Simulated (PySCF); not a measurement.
# C3H8Ge: the cost of one run

The runs use PySCF 2.14.0, with density-fitted response routines of our own; the level of theory stands in each step. All values are computed, except where a source is named. Atoms count from 0, in the outputs and in this text.

### Step 1. The starting structure

12 atoms, charge 0, multiplicity 1; geometry from: GFN2-xTB. The atoms were then displaced at random by about 0.03 Å, so the start is not that level's minimum.

Bonds of the start (Å): C0–C1 1.49, C1–Ge2 1.95, Ge2–C3 1.94, C3–C0 1.62, C0–H4 1.05, C0–H5 1.20, C1–H6 1.07, C1–H7 1.03, Ge2–H8 1.58, Ge2–H9 1.50, C3–H10 1.08, C3–H11 1.07.

### Step 2. Geometry optimisation at PBE0-D3(BJ)/def2-SVP

The job: settings as JSON, then the geometry in Å.

```
{"job": {"xc": "PBE0", "basis": "def2-SVP", "d3": "d3bj", "grid": 1, "shake": 0.03, "kind": "geom"}, "charge": 0, "multiplicity": 1}
C     -0.899780     0.288070     0.418950
C     -0.714980    -0.903410    -0.456280
Ge     1.198630    -0.585530    -0.305140
C      0.483380     1.117700     0.289170
H     -1.152420     0.055560     1.409540
H     -1.826700     0.967970     0.062290
H     -1.011290    -0.753480    -1.473350
H     -1.109750    -1.780910    -0.077540
H      1.974660    -1.349340     0.846110
H      2.133160    -0.598250    -1.478080
H      0.663740     1.603240     1.241840
H      0.379220     1.854270    -0.478580
```

Command:

```bash
> OMP_NUM_THREADS=1 python probes_run.py task.json out
```

One launch serves the whole session: the jobs run in the order shown.

Q: Estimate the wall time and peak memory of this first job on 1 thread of Arm Neoverse V1, shared host.

About 59 s, with a peak of 0.46 GiB.
